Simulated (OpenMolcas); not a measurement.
# Pt⁵⁺ among point charges: CASSCF and CASPT2 levels and susceptibility

How does a field of 5 point charges split the states of Pt⁵⁺, and what χT follows?

Program: OpenMolcas 26.06. Level of theory: state-averaged CASSCF and CASPT2, spin-orbit coupling by RASSI with atomic mean-field integrals. These are calculated values, not measurements, unless marked.

## 1. What is computed

- Species: Pt⁵⁺ (platinum, Z = 78, 73 electrons)
- Basis: ANO-RCC-VDZP [7s6p4d2f], 59 functions
- Scalar Hamiltonian: DKH2, point nucleus
- Inactive shells: 1s 2s 2p 3s 3p 3d 4s 4p 4d 4f 5s 5p
- Active space: 5 electrons in 5 orbitals (5d)
- Some configurations of this space: 5d5
- Orbitals: optimised for each spin and parity, averaged over all roots

The outer shells:

5d5
```
5d [↑ ][↑ ][↑ ][↑ ][↑ ]
```

The ion sits among 5 point charges of -1.3 e arranged as a square pyramid (C4v), 2.2 Å from the ion, with the axial distance 2.530 Å.

Each step is its own input file, run in one work folder so that later steps find the files of earlier ones. Labels, J, g values, rates, χT and fits are worked out afterwards by a script from the matrices that RASSI stores.

## 2. GATEWAY and SEWARD: basis and integrals

The input, a.inp:

```
&GATEWAY
Coord
1

Pt 0.0 0.0 0.0
Basis=ANO-RCC-VDZP
Group=NoSym
NoMove
AngMom=0.0 0.0 0.0
AMFI
XField
5 Angstrom 0
2.200000 0.000000 0.000000 -1.300000
0.000000 2.200000 0.000000 -1.300000
-2.200000 0.000000 0.000000 -1.300000
0.000000 -2.200000 0.000000 -1.300000
0.000000 0.000000 2.530000 -1.300000
&SEWARD
```

Launch:

```sh
$ OMP_NUM_THREADS=1 MOLCAS_MEM=1689 MOLCAS_PROJECT=a pymolcas a.inp > a.log
```

The log of the run:

```text
Basis set label: PT.ANO-RCC...7S6P4D2F.

      Electronic valence basis set:
      ------------------
      Associated Effective Charge  78.000000 au
      Associated Actual Charge     78.000000 au
      Nuclear Model: Point charge

      Shell  nPrim  nBasis  Cartesian Spherical Contaminant
         s      24       7        X
         p      21       6        X
         d      15       4                 X
         f      11       2                 X
                  Relativistic Douglas-Kroll-Hess integrals:
                    - DKH order of Hamiltonian: 2
                    - DKH order of Properties : 0
                  Atomic mean-field integrals
```

## 3. CASSCF: sextets, 1 root

The input, a.inp:

```
&RASSCF
FileOrb=start.orb
Symmetry=1
Spin=6
nActEl=5 0 0
Inactive=34
Ras2=5
CIRoot=1 1 1
SDav=1
CIMx=300
Iter=120 100
PrWF=0.3
OrbListing=Nothing
MaxOrb=0
>>> COPY $Project.JobIph JOB001
```

start.orb holds the contracted functions of the basis, ordered by shell, or the orbitals of the step before.

The log of the run:

```text
Wave function specifications:
      -----------------------------

      Number of closed shell electrons          68
      Number of electrons in active shells       5
      Max number of holes in RAS1 space          0
      Max nr of electrons in RAS3 space          0
      Number of inactive orbitals               34
      Number of active orbitals                  5
      Number of secondary orbitals              20
      Spin quantum number                      2.5
      State symmetry                             1
Orbital specifications:
      -----------------------

      Symmetry species                           1
                                                 a
      Frozen orbitals                            0
      Inactive orbitals                         34
      Active orbitals                            5
      RAS1 orbitals                              0
      RAS2 orbitals                              5
      RAS3 orbitals                              0
      Secondary orbitals                        20
      Deleted orbitals                           0
      Number of basis functions                 59
      Number of CSFs                             1
      Number of root(s) required                 1
      Iter CI   SX   CI       RASSCF       Energy    max ROT     max BLB   max BLB  Level Ln srch  Step   QN
          iter iter root      energy       change     param      element    value   shift minimum  type update
 Nr of preliminary CI iterations:   1
      Total energies have been shifted. Add               -18000.00 au
        1   1    8    1  -397.23849364    0.00E+00   2.28E-01*  39  52 1  5.48E-01*  0.00   0.00    SX    NO
        2   1    7    1  -397.90065419   -6.62E-01* -2.12E-02   34  47 1  1.58E-01*  0.00   0.00    SX    NO
        3   1    7    1  -397.92522411   -2.46E-02*  9.51E-03   27  56 1  3.48E-02*  0.00   0.00    SX    NO
        4   1    7    1  -397.92645490   -1.23E-03*  3.87E-03   34  47 1  1.42E-02*  0.00   0.00    SX    NO
        5   1    6    1  -397.92665758   -2.03E-04*  1.22E-03   27  56 1  5.70E-03*  0.00   0.70    QN   YES
        6   1    5    1  -397.92670230   -4.47E-05*  2.17E-05   27  56 1  6.58E-05   0.00   1.01    QN   YES
        7   1    3    1  -397.92670230   -7.79E-09   6.80E-06   34  37 1 -1.85E-05   0.00   0.94    QN   YES
      Convergence after  7 iterations
        8   1    3    1  -397.92670230   -4.00E-10   6.80E-06   27  56 1 -2.59E-06   0.00   0.94    QN   YES
      Natural orbitals and occupation numbers for root  1
      sym 1:   1.000000   1.000000   1.000000   1.000000   1.000000
::    RASSCF root number  1 Total energy: -18397.92670230
```

## 4. CASSCF: quartets, 24 roots

The input, a.inp:

```
&RASSCF
FileOrb=start.orb
Symmetry=1
Spin=4
nActEl=5 0 0
Inactive=34
Ras2=5
CIRoot=24 24 1
SDav=24
CIMx=300
Iter=120 100
PrWF=0.3
OrbListing=Nothing
MaxOrb=0
>>> COPY $Project.JobIph JOB002
```

Launch:

```sh
$ OMP_NUM_THREADS=1 MOLCAS_MEM=1689 MOLCAS_PROJECT=a pymolcas a.inp > a.log
```

The log of the run, shortened:

```text
[...]
      Number of active orbitals                  5
[...]
      Spin quantum number                      1.5
[...]
      Active orbitals                            5
[...]
      Number of CSFs                            24
      Number of root(s) required                24
[...]
      Convergence after  7 iterations
[...]
      Natural orbitals and occupation numbers for root  1
      sym 1:   0.988290   1.585810   1.002554   1.011564   0.411782
      Natural orbitals and occupation numbers for root  2
      sym 1:   0.988290   1.011564   1.002554   1.585810   0.411782
      Natural orbitals and occupation numbers for root  3
      sym 1:   1.687629   1.000000   1.000000   1.000000   0.312371
::    RASSCF root number  1 Total energy: -18397.79925351
::    RASSCF root number  2 Total energy: -18397.79925351
::    RASSCF root number  3 Total energy: -18397.79623218
[...]
::    RASSCF root number 21 Total energy: -18397.69496350
::    RASSCF root number 22 Total energy: -18397.68946776
::    RASSCF root number 23 Total energy: -18397.68946776
::    RASSCF root number 24 Total energy: -18397.68530832
```

## 5. Reference wave functions, doublets, 75 roots

The input, a.inp:

```
&RASSCF
FileOrb=start.orb
Symmetry=1
Spin=2
nActEl=5 0 0
Inactive=34
Ras2=5
CIRoot=75 75 1
SDav=75
CIMx=300
Iter=120 100
PrWF=0.3
OrbListing=Nothing
MaxOrb=0
>>> COPY $Project.JobIph JOB003
```

The log of the run, shortened:

```text
[...]
      Number of active orbitals                  5
[...]
      Spin quantum number                      0.5
[...]
      Active orbitals                            5
[...]
      Number of CSFs                            75
      Number of root(s) required                75
[...]
      Convergence after  7 iterations
[...]
      Natural orbitals and occupation numbers for root  1
      sym 1:   1.065808   1.491664   0.551740   1.491664   0.399124
      Natural orbitals and occupation numbers for root  2
      sym 1:   1.161854   1.429496   0.867094   1.127329   0.414227
      Natural orbitals and occupation numbers for root  3
      sym 1:   0.867094   1.161854   1.127329   1.429496   0.414227
::    RASSCF root number  1 Total energy: -18397.73920340
::    RASSCF root number  2 Total energy: -18397.73779294
::    RASSCF root number  3 Total energy: -18397.73779294
[...]
::    RASSCF root number 27 Total energy: -18397.69629169
::    RASSCF root number 28 Total energy: -18397.69602322
::    RASSCF root number 29 Total energy: -18397.69545023
::    RASSCF root number 30 Total energy: -18397.69532446
```

## 6. State interaction with spin-orbit coupling

The input, a.inp:

```
&RASSI
NrOfJobIphs=3 1 24 75
1
1 2 3 4 5 6 7 8 9 10 11 12 13 14 15 16 17 18 19 20 21 22 23 24
1 2 3 4 5 6 7 8 9 10 11 12 13 14 15 16 17 18 19 20 21 22 23 24 25 26 27
28 29 30 31 32 33 34 35 36 37 38 39 40 41 42 43 44 45 46 47 48 49 50 51
52 53 54 55 56 57 58 59 60 61 62 63 64 65 66 67 68 69 70 71 72 73 74 75
IphNames
JOB001
JOB002
JOB003
EJob
SpinOrbit
DIPRint=1.0
SOCoupling=1000.0
Subsets=2
Property=9
'ANGMOM' 1 'ANGMOM' 2 'ANGMOM' 3 'MLTPL  1' 1 'MLTPL  1' 2 'MLTPL  1' 3
'AMFI' 1 'AMFI' 2 'AMFI' 3
SOProperty=3
'ANGMOM' 1 'ANGMOM' 2 'ANGMOM' 3
```

Launch:

```sh
$ OMP_NUM_THREADS=1 MOLCAS_MEM=1689 MOLCAS_PROJECT=a pymolcas a.inp > a.log
```

The log of the run:

```text
SPIN-FREE ENERGIES:
  (Shifted by EMIN (a.u.) =     -18397.9267023036)

 SF State       Relative EMIN(au)   Rel lowest level(eV)    D:o, cm**(-1)      L_eff

     1             0.0000000000        0.0000000000              0.0000         0.0
     2             0.1274487969        3.4680584386          27971.7777         3.8
     3             0.1274487969        3.4680584386          27971.7777         3.8
     4             0.1304701232        3.5502729152          28634.8822         3.7
     5             0.1310639153        3.5664308210          28765.2045         3.9
     6             0.1347697008        3.6672703830          29578.5304         4.0
     7             0.1352991027        3.6816761410          29694.7207         3.9
     8             0.1352991027        3.6816761410          29694.7207         3.9
     9             0.1360747220        3.7027818184          29864.9494         4.0
    10             0.1371022138        3.7307412942          30090.4578         4.0
    11             0.1482953896        4.0353231241          32547.0760         2.1
    12             0.1482953896        4.0353231241          32547.0760         2.1
    13             0.1617343832        4.4010167713          35496.5941         2.2
    14             0.1650740817        4.4918945973          36229.5732         1.7
    15             0.1655808463        4.5056843646          36340.7952         2.0
    16             0.1659797283        4.5165384955          36428.3397         2.1
    17             0.1754108205        4.7731715878          38498.2252         1.7
    18             0.1754108205        4.7731715878          38498.2252         1.7
    26             0.1874988994        5.1021049724          41151.2518         5.7
    27             0.1889093607        5.1404855789          41460.8123         5.8
    28             0.1889093607        5.1404855789          41460.8123         5.8
    29             0.1911216485        5.2006849974          41946.3534         5.9
    30             0.1918535414        5.2206008186          42106.9853         5.9
    31             0.1923702006        5.2346598315          42220.3789         5.8
    32             0.1928018689        5.2464061247          42315.1191         5.9
    33             0.1928018689        5.2464061247          42315.1191         5.9
    34             0.1933819137        5.2621899478          42442.4242         5.8
    35             0.1942564997        5.2859886437          42634.3737         6.0
    36             0.1945063675        5.2927878930          42689.2133         5.9
    37             0.1945063675        5.2927878930          42689.2133         5.9
    38             0.1947028919        5.2981355940          42732.3454         6.0
    39             0.2088783944        5.6838706688          45843.5086         3.1
    40             0.2124948396        5.7822791547          46637.2266         2.9
    41             0.2124948396        5.7822791547          46637.2266         2.9
    42             0.2181236975        5.9354481808          47872.6181         2.6
    43             0.2193648950        5.9692228862          48145.0295         3.0
    44             0.2199058822        5.9839438981          48263.7624         3.6
    45             0.2203146077        5.9950658869          48353.4673         3.7
    46             0.2203146077        5.9950658869          48353.4673         3.7
    47             0.2224983617        6.0544888599          48832.7459         3.5
Eigenvalues of complex Hamiltonian:
   -----------------------------------
  (Shifted by EMIN (a.u.) =     -18397.9267023036)

 SO State       Relative EMIN(au)   Rel lowest level(eV)    D:o, cm**(-1)     J-value

     1            -0.0276308339        0.0000000000              0.0000         2.5
     2            -0.0276308339        0.0000000000              0.0000         2.5
     3            -0.0269974682        0.0172347589            139.0077         2.1
     4            -0.0269974682        0.0172347589            139.0077         2.1
     5            -0.0255449406        0.0567600485            457.8007         1.2
     6            -0.0255449406        0.0567600485            457.8007         1.2
     7             0.0622161384        2.4448606654          19719.1311         2.5
     8             0.0622161384        2.4448606654          19719.1311         2.5
     9             0.0646364925        2.5107218567          20250.3375         2.1
    10             0.0646364925        2.5107218567          20250.3375         2.1
    11             0.0817628630        2.9767541374          24009.1413         1.4
    12             0.0817628630        2.9767541374          24009.1413         1.4
    13             0.0892604974        3.1807751649          25654.6818         2.9
    14             0.0892604974        3.1807751649          25654.6818         2.9
    15             0.0950954512        3.3395523444          26935.3062         3.4
    16             0.0950954512        3.3395523444          26935.3062         3.4
    17             0.0986308690        3.4357559648          27711.2407         3.1
    18             0.0986308690        3.4357559648          27711.2407         3.1
    19             0.1025903898        3.5435000155          28580.2551         3.6
    20             0.1025903898        3.5435000155          28580.2551         3.6
    21             0.1056190938        3.6259152488          29244.9788         3.2
    22             0.1056190938        3.6259152488          29244.9788         3.2
    23             0.1063021720        3.6445027542          29394.8971         2.5
    24             0.1063021720        3.6445027542          29394.8971         2.5
    25             0.1078802277        3.6874438376          29741.2403         4.0
    26             0.1078802277        3.6874438376          29741.2403         4.0
    27             0.1079946708        3.6905579928          29766.3576         3.0
    28             0.1079946708        3.6905579928          29766.3576         3.0
    29             0.1086902368        3.7094853084          29919.0167         4.5
    30             0.1086902368        3.7094853084          29919.0167         4.5
    31             0.1090214270        3.7184974507          29991.7046         4.3
    32             0.1090214270        3.7184974507          29991.7046         4.3
    33             0.1102739455        3.7525802164          30266.6006         2.5
    34             0.1102739455        3.7525802164          30266.6006         2.5
    35             0.1124026087        3.8105040942          30733.7882         4.1
    36             0.1124026087        3.8105040942          30733.7882         4.1
    37             0.1147299104        3.8738331981          31244.5719         2.6
    38             0.1147299104        3.8738331981          31244.5719         2.6
    39             0.1175549663        3.9507068867          31864.6000         3.9
    40             0.1175549663        3.9507068867          31864.6000         3.9
    41             0.1177780354        3.9567769059          31913.5580         4.2
Weights of the five most important spin-orbit-free states for each spin-orbit state.

 SO State  Total energy (au)           Spin-free states, spin, and weights
 -------------------------------------------------------------------------------------------------------
    1        -0.027631       1 2.5  0.8103   14 1.5  0.0711   11 1.5  0.0267   12 1.5  0.0267    4 1.5  0.0192
    2        -0.027631       1 2.5  0.8103   14 1.5  0.0711   11 1.5  0.0267   12 1.5  0.0267    4 1.5  0.0192
    3        -0.026997       1 2.5  0.8196   14 1.5  0.0462   12 1.5  0.0210   11 1.5  0.0210   18 1.5  0.0164
    4        -0.026997       1 2.5  0.8196   14 1.5  0.0462   12 1.5  0.0210   11 1.5  0.0210   17 1.5  0.0164
    5        -0.025545       1 2.5  0.8428   17 1.5  0.0381   18 1.5  0.0381   12 1.5  0.0218   11 1.5  0.0218
    6        -0.025545       1 2.5  0.8428   17 1.5  0.0381   18 1.5  0.0381   12 1.5  0.0218   11 1.5  0.0218
    7         0.062216       1 2.5  0.0830   11 1.5  0.0789   12 1.5  0.0789    5 1.5  0.0767   43 0.5  0.0676
    8         0.062216       1 2.5  0.0830   11 1.5  0.0789   12 1.5  0.0789    5 1.5  0.0767   43 0.5  0.0676
    9         0.064636       2 1.5  0.1094    3 1.5  0.1094   39 0.5  0.0899    1 2.5  0.0721   13 1.5  0.0635
   10         0.064636       2 1.5  0.1094    3 1.5  0.1094   39 0.5  0.0899    1 2.5  0.0721   13 1.5  0.0635
   11         0.081763       4 1.5  0.1562    9 1.5  0.1505   42 0.5  0.0778   16 1.5  0.0537    1 2.5  0.0435
   12         0.081763       4 1.5  0.1562    9 1.5  0.1505   42 0.5  0.0778   16 1.5  0.0537    1 2.5  0.0435
```

These steps took 25 s in all on 1 thread, shared host.

Spin-free states:

```tsv
state	degeneracy	E (cm-1)	free-ion L (%)
sextet	1	0	S (100)
quartet	2	27972	G (84)
quartet	1	28635	G (85)
quartet	1	28765	G (91)
quartet	1	29579	G (98)
quartet	2	29695	G (93)
quartet	1	29865	G (100)
quartet	1	30090	G (100)
quartet	2	32547	D (44)
quartet	1	35497	D (87)
quartet	1	36230	P (85)
quartet	1	36341	D (100)
quartet	1	36428	D (94)
quartet	2	38498	P (49)
doublet	1	41151	I (82)
doublet	2	41461	I (87)
doublet	1	41946	I (90)
doublet	1	42107	I (93)
doublet	1	42220	I (93)
doublet	2	42315	I (94)
doublet	1	42442	I (91)
doublet	1	42634	I (97)
doublet	2	42689	I (96)
doublet	1	42732	I (97)
```

With spin-orbit coupling:

```csv
E (cm-1),Degeneracy,2S+1,g
0.0,2,6,1.92 5.74 5.74
139.0,2,6,0.90 0.90 5.58
457.8,2,6,0.91 0.91 9.48
19719,2,4,1.11 3.40 3.40
20250,2,4,1.28 1.28 2.26
24009,2,4,1.20 1.20 3.93
25655,2,4,1.32 3.97 3.97
26935,2,4,0.54 4.09 4.09
27711,2,4,2.12 3.69 3.69
28580,2,4,2.25 2.25 4.38
29245,2,4,1.13 3.34 3.34
29395,2,4,0.48 0.48 4.82
29741,2,4,1.42 1.42 3.73
29766,2,4,0.48 0.48 6.85
29919,2,4,2.85 2.85 3.53
29992,2,4,0.96 1.43 1.43
30267,2,4,0.34 0.34 3.37
30734,2,4,0.69 2.86 2.86
31245,2,4,0.15 0.15 7.51
31865,2,4,1.26 4.74 4.74
31914,2,4,0.64 0.64 5.07
32313,2,4,1.45 1.45 6.13
32651,2,4,0.81 0.81 8.52
33284,2,4,0.65 2.60 2.60
```

The table of states holds 24 of 76 computed; the rest, higher up, is left out. Principal g values are given for doublets only; a zero marks a field direction without first-order Zeeman splitting.

Powder χT (cm³ K/mol): 2.21 at 2 K, 2.27 at 5 K, 2.36 at 10 K, 2.54 at 20 K, 3.04 at 50 K, 3.49 at 100 K, 3.68 at 150 K, 3.78 at 200 K, 3.84 at 250 K, 3.88 at 300 K.

(Part 1 of 2 ends here.)
